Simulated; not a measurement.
# SrIn4Ir: one candidate structure, part 2 of 2

Where does SrIn4Ir go from the start given, MgInCu4 type (F-43m, No. 216)?

DFT PBE, scalar-relativistic, plane waves, PAW. The steps go on from the part before.

## (4) The relaxation


input.yaml reads:

```yaml
crystal:
  lattice:
    - [0.0, 4.2458501635, 4.2458501635]
    - [4.2458501635, 0.0, 4.2458501635]
    - [4.2458501635, 4.2458501635, 0.0]
  atoms:
    - { symbol: Sr, position: [0.0, 0.0, 0.0] }
    - { symbol: In, position: [0.1279594017, 0.6240135328, 0.6240135328] }
    - { symbol: In, position: [0.6240135328, 0.6240135328, 0.6240135328] }
    - { symbol: In, position: [0.6240135328, 0.1279594017, 0.6240135328] }
    - { symbol: In, position: [0.6240135328, 0.6240135328, 0.1279594017] }
    - { symbol: Ir, position: [0.25, 0.25, 0.25] }
basis:
  ecutwfc: 420
kpoints:
  mp_grid: { grid: [8, 8, 8] }
hamiltonian:
  xc: pbe
scf:
  occupations: { method: gaussian, width: 0.1 }
output:
  forces: true
  stress: true
  eigenvalues: true
relax:
  adjacent_minimum: "off"
  f_tol: 0.01
  max_steps: 80
  cell: { stress_tol: 0.05 }
```

Command:

```
$ dft run input.yaml --threads 1 --pin off --max-ram 2560MiB --backend cpu --events-out ev --progress --plain --runs-dir out
```

Log:

```text
Warning: RAYON_NUM_THREADS=1 ignored (pool sized by the plan → 1); use --threads N
Engine: dft, aarch64-unknown-linux-gnu
Pseudopotentials: kind: paw
Pseudopotential: Sr, paw, valence charge 10, recommended cutoff 420 eV (normal), Sr.paw
Pseudopotential: In, paw, valence charge 13, recommended cutoff 420 eV (normal), In.paw
Pseudopotential: Ir, paw, valence charge 17, recommended cutoff 420 eV (normal), Ir.paw
Functional definition: PBE
  parameter kappa = 0.804
  parameter beta = 0.06672455060314922
  exchange = pbe_x(kappa = kappa, mu = beta*pi^2/3)
  correlation = pbe_c(beta = beta)
Crystal: 6 atoms, lattice volume = 153.082 Å³
Basis set: ecut = 420 eV, 2975 PW (Γ), exchange–correlation on 90×90×90 points (8 copies of the dense FFT grid, shifted against one another)
Bands: 48, of which v1, the nominal top of the filled ones, is band 40 counted from 1 (39 counted from 0)
Symmetry: 24 space group operations
Space group: F-43m (ITA 216), of the structure as read, at distance tolerance 5.3e-5 Å
k-points: 29 of 512 (time reversal used)
Non-local potential: Sr, projectors of the file, l = 0: 3, l = 1: 2, l = 2: 2
Non-local potential: In, projectors of the file, l = 0: 2, l = 1: 2, l = 2: 2, l = 3: 2
Non-local potential: Ir, projectors of the file, l = 0: 3, l = 1: 2, l = 2: 2, l = 3: 1
PAW form: soft (Blöchl's): semilocal exchange-correlation on the pseudo side does not see the compensation charge
PAW one-centre angular grid: Sr, 110 points (default); XC on 64 Gauss nodes
PAW one-centre angular grid: In, 590 points (default); XC on 64 Gauss nodes
PAW one-centre angular grid: Ir, 590 points (default); XC on 64 Gauss nodes
Initial density: superposition of atomic densities (neutral atoms: chi_scale 0, normalization atom), corrected by the library's trained network
Initial wavefunctions: pseudopotential atomic-orbital guess
Functional: x = pbe(κ = 0.804, μ = 0.2195149727645171), c = pbe(β = 0.06672455060314922)
SCF iter   1: F=—  HF=-37869.414750 eV  |F-HF|=—  |Δ(HF+E_count)|=         —  Δρ=5.24e-3  dr2=8.33e-2  ethr=1.77e-3  ⟨swp⟩=9.6  Hψ=6344  notcnv=0
preconditioner: auto → Kerker (q_TF=auto, 2.443 Å⁻¹)  [metal: Δε(μ)=0.052 eV  Ē_g=13.494 eV  σ=0.100 eV  W_gap=0.27  n_scr=26 (ndim 8)  ℏωp=24.9 eV  f_vac=0.000  D(μ)=4.71/eV (n_scr^D=26)]
SCF iter   2: F=—  HF=-37869.413369 eV  |F-HF|=—  |Δ(HF+E_count)|=   1.38e-3  Δρ=3.24e-3  dr2=3.48e-2  ethr=1.05e-4  ⟨swp⟩=1.5  Hψ=1656  notcnv=0
SCF iter   3: F=—  HF=-37869.410842 eV  |F-HF|=—  |Δ(HF+E_count)|=   2.53e-3  Δρ=8.30e-4  dr2=2.11e-3  ethr=4.40e-5  ⟨swp⟩=2.0  Hψ=1491  notcnv=0
SCF iter   4: F=—  HF=-37869.410718 eV  |F-HF|=—  |Δ(HF+E_count)|=   1.24e-4  Δρ=2.18e-4  dr2=1.44e-4  ethr=2.67e-6  ⟨swp⟩=1.9  Hψ=1427  notcnv=0
SCF iter   5: F=—  HF=-37869.410703 eV  |F-HF|=—  |Δ(HF+E_count)|=   1.48e-5  Δρ=9.79e-5  dr2=3.64e-5  ethr=1.83e-7  ⟨swp⟩=2.0  Hψ=1648  notcnv=0
SCF iter   6: F=—  HF=-37869.410812 eV  |F-HF|=—  |Δ(HF+E_count)|=   1.10e-4  Δρ=2.05e-5  dr2=2.18e-6  ethr=4.61e-8  ⟨swp⟩=2.0  Hψ=1571  notcnv=0
SCF iter   7: F=—  HF=-37869.410812 eV  |F-HF|=—  |Δ(HF+E_count)|=   3.80e-7  Δρ=1.25e-5  dr2=7.62e-7  ethr=2.75e-9  ⟨swp⟩=2.0  Hψ=1657  notcnv=0
SCF iter   8: F=-37869.410812 eV  HF=-37869.410812 eV  |F-HF|=4.46e-8  |Δ(HF+E_count)|=   1.28e-7  Δρ=3.24e-6  dr2=5.20e-8  ethr=1.27e-10  ⟨swp⟩=9.8  Hψ=6715  notcnv=0
SCF 1 converged in 8 iterations: F = -37869.410812 eV  dr2 = 5.20e-8
relax step   1: F+E_penalty+E_count = -37869.41081194 eV  Δ(F+E_penalty+E_count) = +0.000e0 eV  max|allowed force component| = 7.163e-3 eV/Å  Δτ_max = 0.0000 Å  P = -0.318 GPa  Ω = 153.082 Å³  (8 SCF iters, dr2 threshold 1.00e-7 eV, accepted)
Crystal: 6 atoms, lattice volume = 151.924 Å³
Initial density: handed on by an earlier stage of this run
Initial wavefunctions: those handed on with the density
iter 1 solved again at ethr=1.98e-6 eV; its pass at ethr=3.10e-3 eV (dr2=1.57e-3 eV) is discarded
SCF iter   1: F=—  HF=-37869.412155 eV  |F-HF|=—  |Δ(HF+E_count)|=         —  Δρ=6.55e-4  dr2=1.63e-3  ethr=1.98e-6  ⟨swp⟩=2.0  Hψ=6179  notcnv=0
preconditioner: auto → Kerker (q_TF=auto, 2.447 Å⁻¹)  [metal: Δε(μ)=0.051 eV  Ē_g=13.507 eV  σ=0.100 eV  W_gap=0.27  n_scr=26 (ndim 8)  ℏωp=25.0 eV  f_vac=0.000  D(μ)=4.61/eV (n_scr^D=26)]
SCF iter   2: F=—  HF=-37869.412007 eV  |F-HF|=—  |Δ(HF+E_count)|=   1.48e-4  Δρ=3.34e-4  dr2=4.80e-4  ethr=1.98e-6  ⟨swp⟩=1.0  Hψ=1392  notcnv=0
SCF iter   3: F=—  HF=-37869.411926 eV  |F-HF|=—  |Δ(HF+E_count)|=   8.08e-5  Δρ=6.64e-5  dr2=2.63e-5  ethr=6.07e-7  ⟨swp⟩=1.8  Hψ=1457  notcnv=0
SCF iter   4: F=—  HF=-37869.412010 eV  |F-HF|=—  |Δ(HF+E_count)|=   8.37e-5  Δρ=2.35e-5  dr2=2.03e-6  ethr=3.33e-8  ⟨swp⟩=2.0  Hψ=1695  notcnv=0
iter 5 did not close the SCF: its close was put off for the readings that it lacked (scf_convergence_deferred on its scf_iter line)
SCF iter   5: F=-37869.412009 eV  HF=-37869.412009 eV  |F-HF|=1.29e-7  |Δ(HF+E_count)|=   5.64e-7  Δρ=7.90e-6  dr2=1.86e-7  ethr=2.58e-9  ⟨swp⟩=2.9  Hψ=2433  notcnv=0
SCF iter   6: F=-37869.412009 eV  HF=-37869.412009 eV  |F-HF|=5.68e-10  |Δ(HF+E_count)|=   1.28e-8  Δρ=1.50e-6  dr2=3.91e-9  ethr=2.36e-10  ⟨swp⟩=4.8  Hψ=6100  notcnv=0
SCF 2 converged in 6 iterations: F = -37869.412009 eV  dr2 = 3.91e-9
relax step   2: F+E_penalty+E_count = -37869.41200945 eV  Δ(F+E_penalty+E_count) = -1.198e-3 eV  max|allowed force component| = 1.025e-2 eV/Å  Δτ_max = 0.0012 Å  P = +0.061 GPa  Ω = 151.924 Å³  energy of the carried Pulay correction = +2.696e-4 eV  (6 SCF iters, dr2 threshold 2.53e-7 eV, accepted)
Crystal: 6 atoms, lattice volume = 152.087 Å³
iter 1 solved again at ethr=3.66e-8 eV; its pass at ethr=3.10e-3 eV (dr2=2.89e-5 eV) is discarded
SCF iter   1: F=—  HF=-37869.411931 eV  |F-HF|=—  |Δ(HF+E_count)|=         —  Δρ=1.11e-4  dr2=3.22e-5  ethr=3.66e-8  ⟨swp⟩=2.2  Hψ=6180  notcnv=0
preconditioner: auto → Kerker (q_TF=auto, 2.446 Å⁻¹)  [metal: Δε(μ)=0.051 eV  Ē_g=13.510 eV  σ=0.100 eV  W_gap=0.28  n_scr=26 (ndim 8)  ℏωp=25.0 eV  f_vac=0.000  D(μ)=4.59/eV (n_scr^D=26)]
SCF iter   2: F=—  HF=-37869.411937 eV  |F-HF|=—  |Δ(HF+E_count)|=   6.66e-6  Δρ=5.23e-5  dr2=8.29e-6  ethr=3.66e-8  ⟨swp⟩=1.0  Hψ=1392  notcnv=0
SCF iter   3: F=—  HF=-37869.412032 eV  |F-HF|=—  |Δ(HF+E_count)|=   9.47e-5  Δρ=1.08e-5  dr2=5.33e-7  ethr=1.05e-8  ⟨swp⟩=1.7  Hψ=1430  notcnv=0
SCF iter   4: F=—  HF=-37869.412032 eV  |F-HF|=—  |Δ(HF+E_count)|=   1.68e-7  Δρ=3.63e-6  dr2=5.16e-8  ethr=6.74e-10  ⟨swp⟩=2.0  Hψ=1689  notcnv=0
iter 5 did not close the SCF: its close was put off for the readings that it lacked (scf_convergence_deferred on its scf_iter line)
SCF iter   5: F=-37869.412032 eV  HF=-37869.412032 eV  |F-HF|=2.07e-9  |Δ(HF+E_count)|=   1.70e-8  Δρ=1.06e-6  dr2=3.29e-9  ethr=6.53e-11  ⟨swp⟩=3.0  Hψ=2512  notcnv=0
SCF iter   6: F=-37869.412032 eV  HF=-37869.412032 eV  |F-HF|=7.28e-12  |Δ(HF+E_count)|=  2.40e-10  Δρ=2.26e-7  dr2=9.25e-11  ethr=4.16e-12  ⟨swp⟩=2.2  Hψ=4841  notcnv=0
SCF 3 converged in 6 iterations: F = -37869.412032 eV  dr2 = 9.25e-11
relax step   3: F+E_penalty+E_count = -37869.41203169 eV  Δ(F+E_penalty+E_count) = -2.224e-5 eV  max|allowed force component| = 3.136e-3 eV/Å  Δτ_max = 0.0011 Å  P = +0.003 GPa  Ω = 152.087 Å³  energy of the carried Pulay correction = +2.315e-4 eV  (6 SCF iters, dr2 threshold 9.28e-9 eV, accepted)
Initial wavefunctions: pseudopotential atomic-orbital guess (no wavefunctions were taken with the density)
iter 1 solved again at ethr=3.67e-6 eV; its pass at ethr=3.10e-3 eV (dr2=2.90e-3 eV) is discarded
SCF iter   1: F=—  HF=-37869.411685 eV  |F-HF|=—  |Δ(HF+E_count)|=         —  Δρ=1.26e-5  dr2=5.13e-8  ethr=3.67e-6  ⟨swp⟩=3.0  Hψ=9820  notcnv=0
eigensolver tolerance schedule: the retry pair's looser diagonalisation over-reported the residual by 56450.71 of it (diagonalisation noise at an unbounded share of the residual, at the tolerance the schedule requests for it); recorded, not acted on — ethr = c·dr2/N_el stays at c = 1.0e-1
preconditioner: auto → Kerker (q_TF=auto, 2.446 Å⁻¹)  [metal: Δε(μ)=0.051 eV  Ē_g=13.509 eV  σ=0.100 eV  W_gap=0.27  n_scr=26 (ndim 8)  ℏωp=25.0 eV  f_vac=0.000  D(μ)=4.60/eV (n_scr^D=26)]
SCF iter   2: F=—  HF=-37869.411783 eV  |F-HF|=—  |Δ(HF+E_count)|=   9.83e-5  Δρ=6.04e-6  dr2=9.83e-9  ethr=6.49e-11  ⟨swp⟩=4.2  Hψ=4140  notcnv=0
SCF iter   3: F=—  HF=-37869.411783 eV  |F-HF|=—  |Δ(HF+E_count)|=   6.38e-9  Δρ=1.72e-6  dr2=1.34e-9  ethr=1.24e-11  ⟨swp⟩=2.0  Hψ=2344  notcnv=0
iter 4 did not close the SCF: its close was put off for the readings that it lacked (scf_convergence_deferred on its scf_iter line)
SCF iter   4: F=-37869.411783 eV  HF=-37869.411783 eV  |F-HF|=2.18e-11  |Δ(HF+E_count)|=  3.78e-10  Δρ=1.51e-7  dr2=4.25e-11  ethr=1.70e-12  ⟨swp⟩=2.0  Hψ=2505  notcnv=0
iter 5 did not close the SCF: its close was put off for the readings that it lacked (scf_convergence_deferred on its scf_iter line)
SCF iter   5: F=-37869.411783 eV  HF=-37869.411783 eV  |F-HF|=2.18e-11  |Δ(HF+E_count)|=    0.00e0  Δρ=4.75e-8  dr2=3.93e-12  ethr=1.00e-12  ⟨swp⟩=1.0  Hψ=1392  notcnv=0
iter 6 did not close the SCF: its close was put off for the readings that it lacked (scf_convergence_deferred on its scf_iter line)
SCF iter   6: F=-37869.411783 eV  HF=-37869.411783 eV  |F-HF|=0.00e0  |Δ(HF+E_count)|=  7.28e-12  Δρ=1.33e-8  dr2=5.73e-13  ethr=1.00e-12  ⟨swp⟩=1.0  Hψ=1392  notcnv=0
iter 7 did not close the SCF: its close was put off for the readings that it lacked (scf_convergence_deferred on its scf_iter line)
SCF iter   7: F=-37869.411783 eV  HF=-37869.411783 eV  |F-HF|=0.00e0  |Δ(HF+E_count)|=  1.46e-11  Δρ=3.78e-9  dr2=4.77e-14  ethr=1.00e-12  ⟨swp⟩=1.0  Hψ=1392  notcnv=0
SCF iter   8: F=-37869.411783 eV  HF=-37869.411783 eV  |F-HF|=7.28e-12  |Δ(HF+E_count)|=  2.18e-11  Δρ=1.01e-9  dr2=3.49e-15  ethr=1.00e-12  ⟨swp⟩=1.5  Hψ=3082  notcnv=0
SCF 4 converged in 8 iterations: F = -37869.411783 eV  dr2 = 3.49e-15
relax step   4: F+E_penalty+E_count = -37869.41178310 eV  Δ(F+E_penalty+E_count) = +2.486e-4 eV  max|allowed force component| = 3.127e-3 eV/Å  Δτ_max = 0.0000 Å  P = +0.003 GPa  Ω = 152.087 Å³  stress off target by 3.48e-3 GPa  SCF on the basis re-selected at this cell (its energy is not comparable with the rows above)  (8 SCF iters)
basis re-selected at this cell: Δ(F+E_penalty+E_count) = +2.486e-4 eV, ΔP = +0.001 GPa vs the last step (what re-selecting the basis moved, of the pressure what is left beyond the Pulay correction that the steps carried, after the strain that the cell walked since its last selection, with what the two solves' SCF thresholds leave and, on support functions, any second-order correction that the steps lacked; it is no measure of the basis error at this ecutwfc). This SCF's stress stands 3.48e-3 GPa from its target on what of the cell is left free (relax.cell.stress_tol is 5.00e-2 GPa) and its largest allowed force component is 3.13e-3 eV/Å (relax.f_tol is 1.00e-2 eV/Å): within both
SCF converged after 8 iterations
Free energy (F): -37869.411783 eV
Harris-Foulkes:  -37869.411783 eV  (|F-HF|=7.28e-12)
Internal energy: -37869.388805 eV  (E = F + TS)
E sigma→0 (E₀):  -37869.400294 eV
Entropy (-TS):   -0.022978 eV (-3.830 meV/atom)
Fermi energy:    11.312593 eV
--- Per-component energies (eV) ---
  E_band       = -413.687520
  E_kinetic    = 1837.011528
  E_local      = -6826.401796  (includes V_loc(G=0)·N_el)
  E_nonlocal   = 1741.737741
  E_hartree    = 2584.405811
  E_xc         = -1302.911336
  E_vxc        = -859.227679  (∫ρ·V_xc dr)
  E_paw        = -28531.046993  (= ΣΔE_a)
  E_vpaw       = -1475.619104  (= ΣTr[D̂ρ^β])
  E_aug_tail   = 0.000167  (compensation charges beyond the density's cutoff)
  E_ewald      = -7372.183926
  E_smearing   = -0.022978  (= −TS)
  E_closure    = 0.000000  (closes the sum)
  Σ components = -37869.411783   (vs F -37869.411783, Δ=0.00e0)
--- Forces (eV/Å), atoms counted from 1 ---
  atom   1  Sr     0.00000000     0.00000000     0.00000000
  atom   2  In    -0.00312706     0.00312706     0.00312706
  atom   3  In    -0.00312706    -0.00312706    -0.00312706
  atom   4  In     0.00312706    -0.00312706     0.00312706
  atom   5  In     0.00312706     0.00312706    -0.00312706
  atom   6  Ir     0.00000000     0.00000000    -0.00000000
  max |Σ_I F_I| component: 3.61e-16 eV/Å
--- Stress (GPa, compression-positive) ---
        0.003476      -0.000000      -0.000000
       -0.000000       0.003476       0.000000
       -0.000000       0.000000       0.003476
  P = ⅓ Tr σ = 0.0035 GPa (0.035 kbar)
--- Band table (eV; the first three rows and the last of 29) ---
  k-point 0: bands = ["-79.5431", "-36.4374", "-36.4374", "-36.4374", "-24.3365", "-6.4121", "-6.4121", "-6.4121", "-4.1767", "-3.9015", "-3.9015", "-3.9015", "-3.8591", "-3.8591", "-3.5529", "-3.5529", "-3.5529", "-3.3366", "-3.3366", "-3.3366", "-3.3116", "-3.3116", "-3.2600", "-3.2600", "-3.2600", "-3.0296", "-3.0296", "-3.0296", "1.9336", "7.3854", "8.2827", "8.2827", "8.2827", "8.8631", "8.8631", "8.8631", "9.1276", "9.1276", "10.6927", "11.1674", "11.1674", "11.1674", "12.2565", "12.2565", "14.7587", "14.7587", "14.7587", "16.2807"]
  k-point 1: bands = ["-79.5431", "-36.4374", "-36.4374", "-36.4374", "-24.3365", "-6.4130", "-6.4118", "-6.4118", "-4.1538", "-3.8951", "-3.8870", "-3.8870", "-3.8431", "-3.8431", "-3.5557", "-3.5469", "-3.5469", "-3.3439", "-3.3439", "-3.3368", "-3.3153", "-3.3153", "-3.2882", "-3.2618", "-3.2618", "-3.0596", "-3.0596", "-3.0296", "2.0308", "6.6705", "8.0225", "8.0225", "8.2356", "8.9727", "8.9727", "9.3721", "9.4122", "9.4122", "10.7524", "11.1230", "11.1230", "11.6487", "12.2705", "12.2705", "14.2175", "14.7650", "14.7650", "16.6750"]
  k-point 2: bands = ["-79.5431", "-36.4374", "-36.4374", "-36.4374", "-24.3364", "-6.4149", "-6.4109", "-6.4109", "-4.0968", "-3.8710", "-3.8703", "-3.8703", "-3.7745", "-3.7745", "-3.5625", "-3.5291", "-3.5291", "-3.3713", "-3.3713", "-3.3670", "-3.3374", "-3.3199", "-3.3199", "-3.2695", "-3.2695", "-3.1386", "-3.1386", "-3.0296", "2.3118", "5.6302", "7.6822", "7.6822", "7.9746", "9.1400", "9.1400", "9.8896", "9.8896", "10.0536", "11.0236", "11.0308", "11.0308", "12.3865", "12.3865", "12.3879", "14.1448", "14.6468", "14.6468", "16.7056"]
  k-point 28: bands = ["-79.5431", "-36.4375", "-36.4375", "-36.4375", "-24.3363", "-6.4135", "-6.4120", "-6.4110", "-3.8291", "-3.8090", "-3.8084", "-3.7935", "-3.6127", "-3.5847", "-3.5823", "-3.5638", "-3.4802", "-3.4673", "-3.4614", "-3.4494", "-3.4086", "-3.3885", "-3.3329", "-3.3301", "-3.2756", "-3.2689", "-3.2263", "-3.2232", "3.7044", "3.8566", "6.2550", "6.4808", "9.1019", "9.4810", "9.8101", "9.8833", "10.1335", "10.5133", "10.8610", "10.8729", "11.6299", "13.1542", "13.6597", "13.8510", "14.1337", "14.4855", "15.0584", "15.9924"]
--- Relaxed structure (3 steps of the walk, 3 accepted, 1 SCFs on fresh bases) ---
  F+E_penalty+E_count = -37869.41178310 eV   max|allowed force component| = 3.127e-3 eV/Å   (the final SCF, on the basis selected at the relaxed cell)
  cell:  # Å, volume = 152.0866 Å³
    - [1.095504987072552e-33, 4.23662808378232, 4.23662808378232]
    - [4.23662808378232, 3.897959605165126e-33, 4.23662808378232]
    - [4.23662808378232, 4.23662808378232, 3.757836874260498e-33]
  atoms:
    - { symbol: Sr, position: [2.1279611943525354e-21, 6.383890045406816e-21, -6.383896507755192e-21] }
    - { symbol: In, position: [0.1279724780324517, 0.6240091739891828, 0.6240091739891828] }
    - { symbol: In, position: [0.6240091739891828, 0.6240091739891828, 0.6240091739891828] }
    - { symbol: In, position: [0.6240091739891828, 0.1279724780324517, 0.6240091739891828] }
    - { symbol: In, position: [0.6240091739891828, 0.6240091739891828, 0.1279724780324517] }
    - { symbol: Ir, position: [0.24999999999999994, 0.24999999999999994, 0.24999999999999994] }
```

Wall time 76 s (1 thread of Arm Neoverse V2, shared host); peak memory 0.48 GiB.

Step by step:

| step | energy from step 1 (eV/cell) | largest force component (eV/Å) | pressure (GPa) | volume (Å³) |
| --- | --- | --- | --- | --- |
| 1 | 0.0000 | 0.0072 | -0.32 | 153.08 |
| 2 | -0.0012 | 0.0102 | 0.06 | 151.92 |
| 3 | -0.0012 | 0.0031 | 0.00 | 152.09 |
| 4 | -0.0010 | 0.0031 | 0.00 | 152.09 |

Step 1 is the start. Step 4 repeats the geometry before it on a plane-wave basis chosen anew for that cell, so its energy need not be comparable with the rows above.

Lengths and angles in the start's conventional setting:

|  | before | after | change |
| --- | --- | --- | --- |
| a (Å) | 8.492 | 8.473 | -0.2 % |
| b (Å) | 8.492 | 8.473 | -0.2 % |
| c (Å) | 8.492 | 8.473 | -0.2 % |
| volume (Å³/atom) | 25.51 | 25.35 | -0.7 % |
| shortest distance (Å) | 2.979 | 2.972 | -0.2 % |
| space group (0.01 Å) | F-43m | F-43m | same |

Forces and stress were held to the start's 24 operations: a distortion of lower symmetry was not tested.

## (5) Changed: occupations.method cold, occupations.width 0.3, scf.algorithm density_mixing, accuracy low

input.yaml, as its differences from that of step 4:

```diff
@@ -19,7 +19,8 @@
 scf:
-  occupations: { method: gaussian, width: 0.1 }
+  occupations: { method: cold, width: 0.3 }
+  algorithm: density_mixing
 output:
   forces: true
+  eigenvalues: true
   stress: true
-  eigenvalues: true
 relax:
@@ -29 +30,2 @@
   cell: { stress_tol: 0.05 }
+accuracy: low
```

Command:

```
$ dft run input.yaml --threads 1 --pin off --max-ram 2560MiB --backend cpu --events-out ev --progress --plain --runs-dir out
```

Log (excerpt; [...] marks lines left out):

```text
Warning: RAYON_NUM_THREADS=1 ignored (pool sized by the plan → 1); use --threads N
[...]
[... 5 set-up lines as earlier in the session ...]
[...]
Crystal: 6 atoms, lattice volume = 153.082 Å³
Basis set: ecut = 420 eV, 2975 PW (Γ), exchange–correlation on 90×90×90 points (8 copies of the dense FFT grid, shifted against one another)
Bands: 48, of which v1, the nominal top of the filled ones, is band 40 counted from 1 (39 counted from 0)
[... 2 set-up lines as earlier in the session ...]
k-points: 29 of 512 (time reversal used)
[...]
--- Band table (eV; the first three rows and the last of 29) ---
[...]
--- Relaxed structure (3 steps of the walk, 3 accepted, 1 SCFs on fresh bases) ---
  F+E_penalty+E_count = -37869.39146074 eV   max|allowed force component| = 2.568e-3 eV/Å   (the final SCF, on the basis selected at the relaxed cell)
  cell:  # Å, volume = 152.0652 Å³
    - [1.0668435193875143e-33, 4.2364291020906615, 4.2364291020906615]
    - [4.2364291020906615, 5.509371010568357e-34, 4.2364291020906615]
    - [4.2364291020906615, 4.2364291020906615, 1.36938123384069e-33]
  atoms:
    - { symbol: Sr, position: [6.38389004540658e-21, 2.7663534300676324e-20, -2.1279676567012722e-21] }
    - { symbol: In, position: [0.12807574040652792, 0.6239747531978241, 0.6239747531978241] }
    - { symbol: In, position: [0.6239747531978241, 0.6239747531978241, 0.6239747531978241] }
    - { symbol: In, position: [0.6239747531978241, 0.12807574040652792, 0.6239747531978241] }
    - { symbol: In, position: [0.6239747531978241, 0.6239747531978241, 0.12807574040652792] }
    - { symbol: Ir, position: [0.24999999999999994, 0.24999999999999994, 0.24999999999999994] }
```

Wall time 73 s (1 thread of Arm Neoverse V2, shared host); peak memory 0.47 GiB.

| run | ending | energy change | pressure (GPa) | gap (eV) | force (eV/Å) | cycles | time |
| --- | --- | --- | --- | --- | --- | --- | --- |
| step 4 | converged | 0 | 0.0 | 0.00 | 0.01 | - | 76 s |
| variant | converged | +0.1 meV/atom (σ→0) | 0.0 | 0.00 | 0.00 | 23 | 73 s |

Changing the smearing and solver hardly moves the energy: +0.1 meV/atom.

## (6) Results

The summary covers parts 1 to 2. Changes of volume or cell count from the first structure of part 1.

Formation energies count from the elements, computed with the same settings in runs not shown here.

```
                          quantity                                                                      value
               cell (conventional)  a = 8.473 Å, b = 8.473 Å, c = 8.473 Å, α = 90.00°, β = 90.00°, γ = 90.00°
                       space group                                                            F-43m (No. 216)
                            volume                                                              25.35 Å³/atom
                   gap on the mesh                                                               none (metal)
formation energy from the elements                                                             +0.252 eV/atom
```

What this shows: The space group stayed F-43m, and from the first guess the volume went from 23.63 to 25.35 Å³/atom. The formation energy of +0.25 eV/atom is positive, so the elements lie lower than this structure; another structure of the compound can lie lower. Spin-orbit coupling is left out for Ir.
